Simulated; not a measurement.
# F3HSi: molecular dynamics

Aim: follow the molecule's vibrations and see whether its bonds hold. The start is relaxed first. Runs: 250 steps of 1 fs under a Langevin thermostat at 300 K; 250 steps of 0.5 fs at constant energy (fourth-order Milne integrator), with velocities drawn for 1500 K. SMILES of the start: F[SiH](F)F.

Program: an electronic-structure code. Level of theory: RKS PBE0/def2-SVP. These are calculated values, not measurements.

### Step 1. Starting point

Bond lengths: Si1–F2 1.590 Å, Si1–F3 1.590 Å, Si1–H4 1.459 Å, Si1–F5 1.589 Å. Angles: F2–Si1–F3 109.5°, F2–Si1–H4 109.5°, F2–Si1–F5 109.5°, F3–Si1–H4 109.5°, F3–Si1–F5 109.5°, H4–Si1–F5 109.5°.

Coordinates:

```xyz
5

Si    0.0000    0.0000    0.0000
F     0.0000    0.0000    1.5900
F     1.4994    0.0000   -0.5295
H    -0.6877    1.1914   -0.4862
F    -0.7489   -1.2974   -0.5295
```

### Step 2. Preparing the start

Input file input.yaml:

```yaml
crystal:
  periodic: [false, false, false]
  atoms:
    - { symbol: Si, position_ang: [0.0, 0.0, 0.0] }
    - { symbol: F, position_ang: [0.0, 0.0, 1.59] }
    - { symbol: F, position_ang: [1.4994, 0.0, -0.5295] }
    - { symbol: H, position_ang: [-0.6877, 1.1914, -0.4862] }
    - { symbol: F, position_ang: [-0.7489, -1.2974, -0.5295] }
basis:
  gaussian: { orbitals: def2-SVP }
hamiltonian:
  xc: pbe0
relax:
  f_tol: 0.02
  max_steps: 40
output:
  orbitals: {}
```

Command:

```sh
$ dft run input.yaml --threads 1 --pin off --max-ram 2048MiB --backend cpu --events-out ev --progress --plain --runs-dir out
```

Log (excerpt; [...] marks lines left out):

```text
Warning: RAYON_NUM_THREADS=1 ignored (pool sized by the plan → 1); use --threads N
[...]
Functional definition: PBE0
[...]
636 factors; integrals over basis functions are off by at most 4.3e-4 eV
[...]
mean field -16029.28308483 eV, -589.0652883291 hartree, gradient 3.6e-5 eV, S^2 0.000000; 0 other end points of the search recorded, 0 dependent functions left out
[...]
reference -16029.28310290 eV, -589.0652889933 hartree; 21, 21 occupied and 44, 44 virtual orbitals, 636 factors
relax step   1: F+E_penalty+E_count = -16029.28308483 eV  Δ(F+E_penalty+E_count) = +0.000e0 eV  max|allowed force component| = 5.957e-1 eV/Å  Δτ_max = 0.0000 Å  (20 SCF iters, accepted)
[...]
relax step   3: F+E_penalty+E_count = -16029.29962459 eV  Δ(F+E_penalty+E_count) = -3.823e-3 eV  max|allowed force component| = 3.858e-2 eV/Å  Δτ_max = 0.0121 Å  (25 SCF iters, accepted)
[...]
relax step   4: F+E_penalty+E_count = -16029.29965601 eV  Δ(F+E_penalty+E_count) = -3.142e-5 eV  max|allowed force component| = 1.195e-3 eV/Å  Δτ_max = 0.0010 Å  (16 SCF iters, accepted)
636 factors; integrals over basis functions are off by at most 4.4e-4 eV
[...]
mean field -16029.29965601 eV, -589.0658973089 hartree, gradient 3.2e-5 eV, S^2 0.000000; 1 other end points of the search recorded, 0 dependent functions left out
[...]
reference -16029.29967404 eV, -589.0658979713 hartree; 21, 21 occupied and 44, 44 virtual orbitals, 636 factors
Total energy: -16029.29967404 eV, -589.0658979713 hartree
Atom 0 at    -0.010625     0.018950    -0.007441 Å, force    -0.000549     0.001195    -0.000328 eV/Å
Atom 1 at     0.009302    -0.015860     1.590789 Å, force    -0.000207     0.000116     0.000544 eV/Å
Atom 2 at     1.502971    -0.015854    -0.521015 Å, force     0.000449     0.000069    -0.000396 eV/Å
Atom 3 at    -0.701664     1.215961    -0.496204 Å, force     0.000590    -0.001002     0.000427 eV/Å
Atom 4 at    -0.737183    -1.309197    -0.521329 Å, force    -0.000283    -0.000377    -0.000247 eV/Å
Dipole moment:    -0.146083     0.253014    -0.103331 e Å
```

Run time: 7.8 s. Hardware: 1 thread of Arm Neoverse V1, shared host; peak memory 0.12 GiB.

The steps of the relaxation:

```
step  energy from step 1 (eV)  largest force component (eV/Å)
   1                   0.0000                          0.5957
   2                  -0.0127                          0.3532
   3                  -0.0165                          0.0386
   4                  -0.0166                          0.0012
```

Step 1 is the start.

After: Bond lengths: Si1–F2 1.599 Å, Si1–F3 1.599 Å, Si1–H4 1.466 Å, Si1–F5 1.599 Å. Angles: F2–Si1–F3 108.0°, F2–Si1–H4 110.9°, F2–Si1–F5 108.0°, F3–Si1–H4 110.9°, F3–Si1–F5 108.0°, H4–Si1–F5 110.9°.

### Step 3. Run 1

250 steps of 1 fs under a Langevin thermostat at 300 K, from the relaxed start.

Input file input.yaml:

```yaml
crystal:
  periodic: [false, false, false]
  atoms:
    - { symbol: Si, position_ang: [-0.010625, 0.01895, -0.007441] }
    - { symbol: F, position_ang: [0.009302, -0.01586, 1.590789] }
    - { symbol: F, position_ang: [1.502971, -0.015854, -0.521015] }
    - { symbol: H, position_ang: [-0.701664, 1.215961, -0.496204] }
    - { symbol: F, position_ang: [-0.737183, -1.309197, -0.521329] }
basis:
  gaussian: { orbitals: def2-SVP }
hamiltonian:
  xc: pbe0
md:
  timestep: 1.0
  n_steps: 250
  ensemble: nvt_langevin
  temperature: 300.0
  initial_velocities: maxwell_boltzmann
  seed: 139638
  friction: 0.005
```

Command:

```sh
$ dft run input.yaml --threads 1 --pin off --max-ram 2048MiB --backend cpu --events-out ev --progress --plain --runs-dir out
```

Log (excerpt; [...] marks lines left out):

```text
Warning: RAYON_NUM_THREADS=1 ignored (pool sized by the plan → 1); use --threads N
[...]
Functional definition: PBE0
[...]
633 factors; integrals over basis functions are off by at most 4.2e-4 eV
[...]
mean field -16029.29965472 eV, -589.0658972614 hartree, gradient 3.6e-5 eV, S^2 0.000000; 0 other end points of the search recorded, 0 dependent functions left out
[...]
reference -16029.29967275 eV, -589.0658979238 hartree; 21, 21 occupied and 44, 44 virtual orbitals, 633 factors
md step     0: t =     0.00 fs  T =   240.0 K  F+E_penalty+E_count = -16029.29965472 eV  E_kin = 0.155112 eV  (22 SCF iters)
[...]
md step    30: t =    30.00 fs  T =   210.8 K  F+E_penalty+E_count = -16029.15836102 eV  E_kin = 0.136261 eV  (26 SCF iters)
[...]
md step    60: t =    60.00 fs  T =   313.5 K  F+E_penalty+E_count = -16029.22733137 eV  E_kin = 0.202639 eV  (26 SCF iters)
[...]
md step    90: t =    90.00 fs  T =   109.9 K  F+E_penalty+E_count = -16029.18571662 eV  E_kin = 0.071055 eV  (27 SCF iters)
[...]
md step   120: t =   120.00 fs  T =   228.0 K  F+E_penalty+E_count = -16029.25489040 eV  E_kin = 0.147370 eV  (26 SCF iters)
md step   121: t =   121.00 fs  T =   207.4 K  F+E_penalty+E_count = -16029.24894249 eV  E_kin = 0.134019 eV  (24 SCF iters)
md step   122: t =   122.00 fs  T =   205.5 K  F+E_penalty+E_count = -16029.24257430 eV  E_kin = 0.132812 eV  (25 SCF iters)
```

### Step 4. The log goes on: dynamics from the start

The log, continued (excerpt; [...] marks lines left out):

```text
md step   123: t =   123.00 fs  T =   208.6 K  F+E_penalty+E_count = -16029.23917826 eV  E_kin = 0.134839 eV  (26 SCF iters)
[...]
md step   155: t =   155.00 fs  T =   258.5 K  F+E_penalty+E_count = -16029.25060432 eV  E_kin = 0.167054 eV  (26 SCF iters)
[...]
md step   187: t =   187.00 fs  T =   221.1 K  F+E_penalty+E_count = -16029.21905800 eV  E_kin = 0.142897 eV  (26 SCF iters)
[...]
md step   219: t =   219.00 fs  T =   205.7 K  F+E_penalty+E_count = -16029.22125633 eV  E_kin = 0.132966 eV  (26 SCF iters)
[...]
md step   249: t =   249.00 fs  T =   147.2 K  F+E_penalty+E_count = -16029.18737224 eV  E_kin = 0.095111 eV  (27 SCF iters)
[...]
md step   250: t =   250.00 fs  T =   147.3 K  F+E_penalty+E_count = -16029.18618977 eV  E_kin = 0.095175 eV  (23 SCF iters)
Total energy: -16029.18620759 eV, -589.0617281563 hartree
Atom 0 at    -0.515961     0.072680    -0.194045 Å, force     0.826400    -0.339176     0.857348 eV/Å
Atom 1 at    -1.028474     0.630515     1.238937 Å, force    -0.047933    -0.447963    -0.683671 eV/Å
Atom 2 at     1.107753    -0.046313     0.012720 Å, force    -1.375072    -0.094690    -0.467417 eV/Å
Atom 3 at    -0.858628     1.083364    -1.228183 Å, force     0.060349    -0.495545     0.093328 eV/Å
Atom 4 at    -1.131342    -1.418856    -0.470886 Å, force     0.536255     1.377373     0.200412 eV/Å
Dipole moment:    -0.127095     0.179720    -0.298101 e Å
```

Wall time 6.7 min (1 thread of Arm Neoverse V1, shared host); peak memory 0.11 GiB.

### Step 5. Frames and traces

One step in 10; energies are changes from step 0:

```
time (fs)  T (K)  potential energy change (meV/atom)
      0.0    240                                 0.0
     10.0    114                                15.5
     20.0    211                                13.7
     30.0    211                                28.3
     40.0    326                                14.8
     50.0    229                                29.9
     60.0    314                                14.5
     70.0    205                                17.3
     80.0    254                                13.6
     90.0    110                                22.8
    100.0    221                                10.6
    110.0    167                                19.0
    120.0    228                                 9.0
    130.0     94                                20.0
    140.0    211                                 5.1
    150.0    188                                16.8
    160.0    356                                 4.6
    170.0    238                                28.6
    180.0    321                                 6.0
    190.0    172                                22.7
    200.0    280                                 8.6
    210.0    155                                25.2
    220.0    201                                14.3
    230.0    212                                16.8
    240.0    249                                 6.2
    250.0    147                                22.7
```

time (fs), T (K) and a bar:
```
      0.0        240 ###############
     11.0        116 ##
     22.0        229 ##############
     33.0        156 ######
     43.0        388 ##############################
     54.0        190 ##########
     65.0        323 #######################
     76.0        166 #######
     87.0        153 ######
     98.0        206 ###########
    109.0        161 #######
    120.0        228 ##############
    130.0         94 
    141.0        216 ############
    152.0        199 ###########
    163.0        323 #######################
    174.0        248 ################
    185.0        264 #################
    196.0        252 ################
    207.0        159 #######
    217.0        205 ###########
    228.0        240 ###############
    239.0        239 ###############
    250.0        147 #####
```

Maxima of the velocity power spectrum (cm⁻¹, relative height; resolution about 270 cm⁻¹): 330 (25), 830 (96).

### Step 6. Snapshots as a file

Positions (Å) and forces (eV/Å):

```xyz
5
time_fs=31.0 T=173 dE=0.1589
Si   -0.037   -0.010   -0.056   -0.429    0.584    0.718
F    -0.084    0.042    1.532   -0.370    0.169    0.530
F     1.508    0.052   -0.332    1.089   -0.098   -0.710
H    -0.808    0.984   -0.748   -0.085    0.854   -0.135
F    -0.735   -1.337   -0.507   -0.204   -1.508   -0.402
5
time_fs=62.0 T=370 dE=0.0358
Si   -0.057    0.051    0.011   -0.411   -0.536    0.152
F    -0.271    0.238    1.595    0.136   -0.344   -0.395
F     1.510    0.056   -0.302    0.009   -0.076    0.063
H    -0.743    1.140   -0.650   -0.122    0.308   -0.293
F    -0.670   -1.359   -0.505    0.388    0.648    0.473
5
time_fs=94.0 T=105 dE=0.1222
Si   -0.120    0.107    0.011   -0.571   -0.632    0.268
F    -0.406    0.269    1.592   -0.020   -0.031   -0.563
F     1.453    0.001   -0.188    0.497    0.248   -0.104
H    -0.670    1.324   -0.708    0.155   -0.964    0.249
F    -0.632   -1.387   -0.419   -0.061    1.380    0.149
5
time_fs=125.0 T=180 dE=0.0583
Si   -0.132    0.059   -0.017   -0.310   -0.684   -0.300
F    -0.541    0.312    1.509    0.063   -0.038   -0.007
F     1.478   -0.001   -0.099   -0.590   -0.116   -0.039
H    -0.653    1.185   -0.846    0.161   -0.522    0.130
F    -0.761   -1.403   -0.423    0.675    1.359    0.216
5
time_fs=156.0 T=287 dE=0.0381
Si   -0.198    0.034   -0.055   -0.235   -0.363   -0.854
F    -0.681    0.387    1.409   -0.163    0.160    0.600
F     1.394   -0.046   -0.045    0.119   -0.044    0.017
H    -0.704    0.955   -1.063    0.089    0.418    0.004
F    -0.814   -1.383   -0.474    0.190   -0.171    0.232
5
time_fs=188.0 T=194 dE=0.0896
Si   -0.319    0.054   -0.106    0.182    0.009   -1.118
F    -0.882    0.450    1.299   -0.442    0.546    1.226
F     1.255   -0.094   -0.003    0.620    0.227    0.053
H    -0.774    0.908   -1.193    0.123    0.507   -0.003
F    -0.870   -1.373   -0.465   -0.483   -1.288   -0.158
5
time_fs=219.0 T=206 dE=0.0784
Si   -0.410    0.089   -0.145    0.884    0.227   -0.374
F    -1.033    0.507    1.273    0.151    0.025   -0.256
F     1.196   -0.093   -0.033   -0.682    0.072    0.199
H    -0.596    1.162   -1.195   -0.276   -0.717    0.568
F    -0.988   -1.372   -0.478   -0.078    0.393   -0.137
5
time_fs=250.0 T=147 dE=0.1135
Si   -0.516    0.073   -0.194    0.826   -0.339    0.857
F    -1.028    0.630    1.239   -0.048   -0.448   -0.684
F     1.108   -0.046    0.013   -1.375   -0.095   -0.467
H    -0.859    1.083   -1.228    0.060   -0.495    0.093
F    -1.131   -1.419   -0.471    0.536    1.377    0.200
```

Reading of run 1. Against a set 300 K the second half averages 225 K with a spread of 63 K; 15 meV/atom has gone into potential energy, and a thermostat that acts over some 200 fs has not made it up in 250 fs. The bonding pattern survives the run.

(Continued in part 2 of 2.)
